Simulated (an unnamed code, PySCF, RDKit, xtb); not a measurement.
# ZnGaGeH3: a search for the lowest isomer, part 2 of 2

Task: start from the formula ZnGaGeH3, draw up candidate structures, narrow them down in stages, and characterise the one that lies lowest at 298.15 K.

xtb, the unnamed code and PySCF; isolated molecules. The steps go on from the part before.

**12. Putting it together**

Energies in kcal/mol from c945a; G adds the thermal terms to the CCSD(T)/def2-TZVP energy.

```
label                   SMILES     spin  r2SCAN-D4/def2-SVP, relaxed  HF/def2-TZVP  MP2/def2-TZVP  CCSD(T)/def2-TZVP    G  share at equilibrium     T1
c945a  [H]1[GaH]2[ZnH][Ge]12 ‡  singlet                          0.0           0.0            0.0                0.0  0.0                98.4 %  0.015
c977a          [ZnH][GeH2][Ga]  singlet                          3.5          -2.6            5.5                2.6  2.4                 1.6 %  0.015
c860a        [Zn][GeH][GaH2] ‡  singlet                         11.4           5.5            9.6                7.4  7.3               < 0.1 %  0.014
```

‡ marks the bonded skeleton alone, with all bonds drawn single: no Lewis structure was assigned that passes a check against the bond lengths.

Lowest found: c945a, `[H]1[GaH]2[ZnH][Ge]12` ‡, a singlet of point group C1. Bond lengths: Ga1–Ge2 2.292 Å, Ge2–Zn3 2.453 Å, Zn3–H4 1.556 Å, Ga1–H5 1.572 Å, Ge2–H6 1.694 Å. Angles: Ga1–Ge2–Zn3 73.7°, Ga1–Ge2–H6 56.8°, Zn3–Ge2–H6 81.9°, Ge2–Ga1–H5 164.1°, Ge2–Zn3–H4 167.3°.

```xyz
6

Ga   -2.1492    0.0917    0.1185
Ge   -0.5613    1.4086   -0.8814
Zn   -0.1470   -0.8799   -1.6605
H     0.3912   -2.1896   -2.3061
H    -3.4809   -0.6623    0.4765
H    -2.0832    1.1110   -1.5635
```

‡ marks the bonded skeleton alone, with all bonds drawn single: no Lewis structure was assigned that passes a check against the bond lengths.

**13. Density, orbitals and dipole (PBE0/def2-TZVPD)**

input.yaml

```yaml
crystal:
  periodic: [false, false, false]
  atoms:
    - {symbol: Ga, position_ang: [-2.149158, 0.091749, 0.118530]}
    - {symbol: Ge, position_ang: [-0.561254, 1.408647, -0.881412]}
    - {symbol: Zn, position_ang: [-0.146953, -0.879912, -1.660511]}
    - {symbol: H, position_ang: [0.391186, -2.189600, -2.306066]}
    - {symbol: H, position_ang: [-3.480913, -0.662288, 0.476478]}
    - {symbol: H, position_ang: [-2.083155, 1.111012, -1.563488]}
basis:
  gaussian:
    orbitals: def2-TZVPD
total_charge: 0
magnetization:
  spin_polarized: false
  initial_magnetization: 0
hamiltonian:
  xc: pbe0
output:
  forces: true
  orbitals: {seedname: orbitals}
```

The run is started by

```bash
$ dft run input.yaml --threads 2 --pin off --max-ram 4350MiB --events-out events.jsonl --progress --plain --runs-dir runs
```

Output (excerpt; [...] marks lines left out):

```text
Warning: RAYON_NUM_THREADS=2 ignored (pool sized by the plan → 2); use --threads N
Functional definition: PBE0
  name "PBE0"
[...]
1540 factors; their error is unknown
[...]
mean field -157343.66994276 eV, -5782.2732190264 hartree, gradient 2.5e-5 eV, S^2 0.000000; 0 other end points of the search recorded, 0 dependent functions left out
[...]
reference -157343.66998614 eV, -5782.2732206208 hartree; 48, 48 occupied and 138, 138 virtual orbitals, 1540 factors
[...]
Atom 1 at    -0.561254     1.408647    -0.881412 Å, force     0.049109     0.214442     0.045441 eV/Å
Atom 2 at    -0.146953    -0.879912    -1.660511 Å, force     0.093750    -0.098266    -0.114811 eV/Å
Atom 3 at     0.391186    -2.189600    -2.306066 Å, force     0.032314    -0.100928    -0.033391 eV/Å
Atom 4 at    -3.480913    -0.662288     0.476478 Å, force    -0.024417    -0.012506     0.026419 eV/Å
Atom 5 at    -2.083155     1.111012    -1.563488 Å, force    -0.013933     0.000635    -0.027567 eV/Å
Dipole moment:    -0.159632     0.006432     0.229554 e Å
```

Wall time 11 s (2 threads of Arm Neoverse V2, shared host); peak memory 0.71 GiB.

**14. Frequencies after a tight-binding relaxation (GFN2-xTB)**

start.xyz

```xyz
6
c945a
Ga    -2.149158     0.091749     0.118530
Ge    -0.561254     1.408647    -0.881412
Zn    -0.146953    -0.879912    -1.660511
H      0.391186    -2.189600    -2.306066
H     -3.480913    -0.662288     0.476478
H     -2.083155     1.111012    -1.563488
```

The run is started by

```bash
$ xtb start.xyz --gfn 2 --ohess tight
```

Output (excerpt; [...] marks lines left out):

```text
[...]
         ::                     SUMMARY                     ::
         :::::::::::::::::::::::::::::::::::::::::::::::::::::
         :: total energy              -5.184747729224 Eh    ::
         :: gradient norm              0.000271615365 Eh/a0 ::
         :: HOMO-LUMO gap              2.491437077339 eV    ::
         ::.................................................::
         :: SCC energy                -5.193109101330 Eh    ::
         :: -> isotropic ES            0.030047462220 Eh    ::
         :: -> anisotropic ES          0.006373035144 Eh    ::
         :: -> anisotropic XC         -0.000209132920 Eh    ::
         :: -> dispersion             -0.004357884915 Eh    ::
         :: repulsion energy           0.008361372106 Eh    ::
         :: add. restraining           0.000000000000 Eh    ::
         :: total charge              -0.000000000000 e     ::
         :::::::::::::::::::::::::::::::::::::::::::::::::::::
[...]
          | TOTAL ENERGY               -5.184747729213 Eh   |
          | TOTAL ENTHALPY             -5.162314251549 Eh   |
          | TOTAL FREE ENERGY          -5.204303405388 Eh   |
          | GRADIENT NORM               0.000271506862 Eh/α |
[...]
```

**15. Electronic excitations (TD-B3LYP/def2-SVPD)**

An in-house driver calls PySCF's response routines at TD-B3LYP/def2-SVPD; it has no typed input.

Output:

```text
coarse grid: 29688 points
cycle   1  E = -5782.3596296563  dE = -1.293e+00  |g| = 7.423e-01  |ddm| = 2.788e+00
cycle   2  E = -5782.2894694493  dE =  7.016e-02  |g| = 1.011e+00  |ddm| = 1.695e+00
cycle   3  E = -5782.4219016067  dE = -1.324e-01  |g| = 1.305e-01  |ddm| = 1.144e+00
cycle   4  E = -5782.4258460726  dE = -3.944e-03  |g| = 2.806e-02  |ddm| = 2.257e-01
cycle   5  E = -5782.4260888322  dE = -2.428e-04  |g| = 1.309e-02  |ddm| = 7.732e-02
cycle   6  E = -5782.4261425070  dE = -5.367e-05  |g| = 3.706e-03  |ddm| = 2.242e-02
cycle   7  E = -5782.4261448069  dE = -2.300e-06  |g| = 5.051e-04  |ddm| = 5.465e-03
final grid: 55488 points
cycle   8  E = -5782.4260586781  dE =  1.095e-07  |g| = 8.075e-04  |ddm| = 2.688e-03
cycle   9  E = -5782.4260578249  dE =  8.532e-07  |g| = 1.643e-03  |ddm| = 4.667e-03
cycle  10  E = -5782.4260589901  dE = -1.165e-06  |g| = 1.978e-04  |ddm| = 3.102e-03
cycle  11  E = -5782.4260589974  dE = -7.334e-09  |g| = 2.781e-05  |ddm| = 2.274e-04
cycle  12  E = -5782.4260589976  dE = -1.528e-10  |g| = 5.604e-06  |ddm| = 3.971e-05
converged SCF energy = -5782.4260589976

Static polarisability (au): isotropic 104.892, principal 73.967 115.080 125.629

Singlet excitations
state   eV       nm        f      main configurations
  1   3.1695    391.2   0.00589   H->L 0.87
  2   3.7078    334.4   0.01525   H->L+1 0.82, H-1->L 0.10
  3   3.8478    322.2   0.00756   H-1->L 0.77
  4   4.3417    285.6   0.00671   H->L+2 0.85
  5   4.6052    269.2   0.03220   H-1->L+1 0.54, H->L+3 0.30
  6   4.7491    261.1   0.10936   H->L+3 0.64, H-1->L+1 0.19
  7   4.9866    248.6   0.00256   H-2->L 0.91
  8   5.0952    243.3   0.00487   H-1->L+2 0.92

Triplet excitations (Tamm-Dancoff, eV): 2.5558 3.2099 3.2867
```

The roots found:

```
excited state  energy (eV)  strength
            1        3.170    0.0059
            2        3.708    0.0152
            3        3.848    0.0076
            4        4.342    0.0067
            5        4.605    0.0322
            6        4.749    0.1094
            7        4.987    0.0026
            8        5.095    0.0049
```

**16. NMR shieldings (GIAO PBE0/pcSseg-1)**

An in-house driver calls PySCF's response routines at GIAO PBE0/pcSseg-1; it has no typed input.

Output:

```text
coarse grid: 29688 points
cycle   1  E = -5781.5139251122  dE = -1.453e+00  |g| = 1.496e+00  |ddm| = 2.677e+00
cycle   2  E = -5781.3477036664  dE =  1.662e-01  |g| = 2.046e+00  |ddm| = 1.451e+00
cycle   3  E = -5781.6438740615  dE = -2.962e-01  |g| = 3.618e-01  |ddm| = 9.584e-01
cycle   4  E = -5781.6524676894  dE = -8.594e-03  |g| = 1.016e-01  |ddm| = 2.123e-01
cycle   5  E = -5781.6533741147  dE = -9.064e-04  |g| = 1.557e-02  |ddm| = 7.791e-02
cycle   6  E = -5781.6534085674  dE = -3.445e-05  |g| = 3.301e-03  |ddm| = 1.510e-02
cycle   7  E = -5781.6534095318  dE = -9.643e-07  |g| = 1.527e-03  |ddm| = 5.532e-03
final grid: 55488 points
cycle   8  E = -5781.6533898189  dE =  1.694e-06  |g| = 2.949e-03  |ddm| = 6.843e-03
cycle   9  E = -5781.6533833409  dE =  6.478e-06  |g| = 5.753e-03  |ddm| = 1.210e-02
cycle  10  E = -5781.6533924038  dE = -9.063e-06  |g| = 2.293e-04  |ddm| = 7.643e-03
cycle  11  E = -5781.6533924168  dE = -1.301e-08  |g| = 4.579e-05  |ddm| = 2.898e-04
cycle  12  E = -5781.6533924170  dE = -2.610e-10  |g| = 1.442e-05  |ddm| = 4.022e-05
converged SCF energy = -5781.6533924170

GIAO shielding tensors (ppm)
atom      isotropic    diamagn.    paramagn.     s11        s22        s33       span
  0 Ga    1218.181    2640.632   -1422.451    467.098    643.880   2543.564   2076.465
  1 Ge    1813.052    2759.128    -946.076   1400.117   1716.740   2322.299    922.182
  2 Zn    1432.117    2517.876   -1085.759    785.357   1050.568   2460.425   1675.068
  3 H       25.317      26.771      -1.454     16.335     17.564     42.051     25.716
  4 H       24.326      27.597      -3.271     14.876     15.912     42.191     27.315
  5 H       32.587      27.861       4.726     27.730     29.882     40.150     12.420
```

Isotropic shieldings (absolute, not shifts):

```
atoms  shielding (ppm)
  Ga1           1218.2
  Ge2           1813.1
  Zn3           1432.1
   H4            25.32
   H5            24.33
   H6            32.59
```

**17. The cation at the same geometry (PBE0/def2-TZVPD)**

input.yaml

```yaml
crystal:
  periodic: [false, false, false]
  atoms:
    - symbol: Ga
      position_ang: [-2.149158, 0.091749, 0.118530]
    - symbol: Ge
      position_ang: [-0.561254, 1.408647, -0.881412]
    - symbol: Zn
      position_ang: [-0.146953, -0.879912, -1.660511]
    - symbol: H
      position_ang: [0.391186, -2.189600, -2.306066]
    - symbol: H
      position_ang: [-3.480913, -0.662288, 0.476478]
    - symbol: H
      position_ang: [-2.083155, 1.111012, -1.563488]
basis:
  gaussian: {orbitals: def2-TZVPD}
total_charge: 1
magnetization: {spin_polarized: true, initial_magnetization: 1}
hamiltonian: {xc: {name: PBE0}}
```

The run is started by

```bash
$ dft run input.yaml --threads 2 --pin off --max-ram 4350MiB --events-out events.jsonl --progress --plain --runs-dir runs
```

Output (excerpt; [...] marks lines left out):

```text
Warning: RAYON_NUM_THREADS=2 ignored (pool sized by the plan → 2); use --threads N
Functional definition: PBE0
  name "PBE0"
[...]
1336 factors; integrals over basis functions are off by at most 1.1e-3 eV
[...]
mean field -157335.46152392 eV, -5781.9715651981 hartree, gradient 2.0e-5 eV, S^2 0.761557; 2 other end points of the search recorded, 0 dependent functions left out
reference -157335.46156479 eV, -5781.9715666998 hartree; 48, 47 occupied and 138, 139 virtual orbitals, 1336 factors
Total energy: -157335.46156479 eV, -5781.9715666998 hartree
```

It took 19 s on 2 threads of Arm Neoverse V2, shared host; peak memory 0.76 GiB.

Difference from the parent: 8.21 eV.

**18. The anion at the same geometry (PBE0/def2-TZVPD)**

input.yaml

```yaml
crystal:
  periodic: [false, false, false]
  atoms:
    - {symbol: Ga, position_ang: [-2.149158, 0.091749, 0.118530]}
    - {symbol: Ge, position_ang: [-0.561254, 1.408647, -0.881412]}
    - {symbol: Zn, position_ang: [-0.146953, -0.879912, -1.660511]}
    - {symbol: H, position_ang: [0.391186, -2.189600, -2.306066]}
    - {symbol: H, position_ang: [-3.480913, -0.662288, 0.476478]}
    - {symbol: H, position_ang: [-2.083155, 1.111012, -1.563488]}
basis:
  gaussian: {orbitals: def2-TZVPD}
total_charge: -1
scf: {lower_state_search: off}
hamiltonian: {xc: {name: PBE0}}
magnetization: {spin_polarized: true, initial_magnetization: 1}
```

The run is started by

```bash
$ dft run input.yaml --threads 2 --pin off --max-ram 4350MiB --events-out events.jsonl --progress --plain --runs-dir runs
```

Output (excerpt; [...] marks lines left out):

```text
Warning: RAYON_NUM_THREADS=2 ignored (pool sized by the plan → 2); use --threads N
Functional definition: PBE0
  name "PBE0"
[...]
1336 factors; integrals over basis functions are off by at most 1.1e-3 eV
[...]
mean field -157344.27134993 eV, -5782.2953203322 hartree, gradient 5.7e-6 eV, S^2 0.756334; 0 other end points of the search recorded, 0 dependent functions left out
reference -157344.27139726 eV, -5782.2953220715 hartree; 49, 48 occupied and 137, 138 virtual orbitals, 1336 factors
Total energy: -157344.27139726 eV, -5782.2953220715 hartree
Checks for a lower state left out: stability, starts, cluster_reference, orbital_swaps, neighbouring_geometries, increment
```

Wall time 13 s (2 threads of Arm Neoverse V2, shared host); peak memory 0.57 GiB.

Parent less the species with the added electron: 0.60 eV.

**19. The triplet at the same geometry (PBE0/def2-TZVPD)**

Edit input.yaml of step 18 so:

```diff
@@ -11,5 +11,3 @@
   gaussian: {orbitals: def2-TZVPD}
-total_charge: -1
-scf: {lower_state_search: off}
-hamiltonian: {xc: {name: PBE0}}
-magnetization: {spin_polarized: true, initial_magnetization: 1}
+magnetization: {spin_polarized: true, initial_magnetization: 2}
+hamiltonian: {xc: pbe0}
```

The run is started by

```bash
$ dft run input.yaml --threads 2 --pin off --max-ram 4350MiB --events-out events.jsonl --progress --plain --runs-dir runs
```

Output (excerpt; [...] marks lines left out):

```text
Warning: RAYON_NUM_THREADS=2 ignored (pool sized by the plan → 2); use --threads N
Functional definition: PBE0
  name "PBE0"
[...]
1336 factors; integrals over basis functions are off by at most 1.1e-3 eV
[...]
mean field -157341.14069490 eV, -5782.1802708821 hartree, gradient 5.9e-6 eV, S^2 2.012468; 4 other end points of the search recorded, 0 dependent functions left out
reference -157341.14074097 eV, -5782.1802725752 hartree; 49, 47 occupied and 137, 139 virtual orbitals, 1336 factors
Total energy: -157341.14074097 eV, -5782.1802725752 hartree
```

It took 28 s on 2 threads of Arm Neoverse V2, shared host; peak memory 0.76 GiB.

It lies 2.53 eV above the singlet.

**20. Summary of results**

This closing draws on all 2 parts.

```
                                                     quantity                                                                                value
                                       lowest structure found                                                 [H]1[GaH]2[ZnH][Ge]12 ‡, singlet, C1
                                                next finalist                                   [ZnH][GeH2][Ga], singlet, 2.4 kcal/mol higher in G
                    share at equilibrium, among the finalists                                                                               98.4 %
                                                       funnel  30 starts, 19 minima at GFN2-xTB, 13 screening runs, 1 rescued, 6 relaxed, 3 ranked
harmonic wavenumbers, lowest and highest (r2SCAN-D4/def2-SVP)                                                                     88 and 1913 cm⁻¹
                          rotational constants, same geometry                                                          0.095, 0.05812, 0.0364 cm⁻¹
                              dipole moment (PBE0/def2-TZVPD)                                                                               1.34 D
                                HOMO energy (PBE0/def2-TZVPD)                                                                             -6.41 eV
                                LUMO energy (PBE0/def2-TZVPD)                                                                             -2.09 eV
                              HOMO–LUMO gap (PBE0/def2-TZVPD)                                                                              4.32 eV
                       lowest excitation (TD-B3LYP/def2-SVPD)                                                                  3.17 eV (f = 0.006)
                 strongest of the states computed, same level                                                                  4.75 eV (f = 0.109)
          lowest triplet excitation, same level, Tamm-Dancoff                                                                              2.56 eV
                                   vertical ionisation energy                                                                              8.21 eV
                                   vertical electron affinity                                                                              0.60 eV
                                vertical triplet less singlet                                                                             +2.53 eV
```

`[H]1[GaH]2[ZnH][Ge]12` ‡ comes out lowest. The margin, 2.4 kcal/mol, is modest. r2SCAN-D4/def2-SVP, relaxed and MP2/def2-TZVP already put its bonding pattern lowest among the structures in one piece; HF/def2-TZVP favours the singlet [ZnH][GeH2][Ga]. Lowest found is not proven lowest: the search is finite, and each finalist counts with one conformer. Patterns outside the rules of the enumeration were met only by chance.

‡ marks the bonded skeleton alone, with all bonds drawn single: no Lewis structure was assigned that passes a check against the bond lengths.
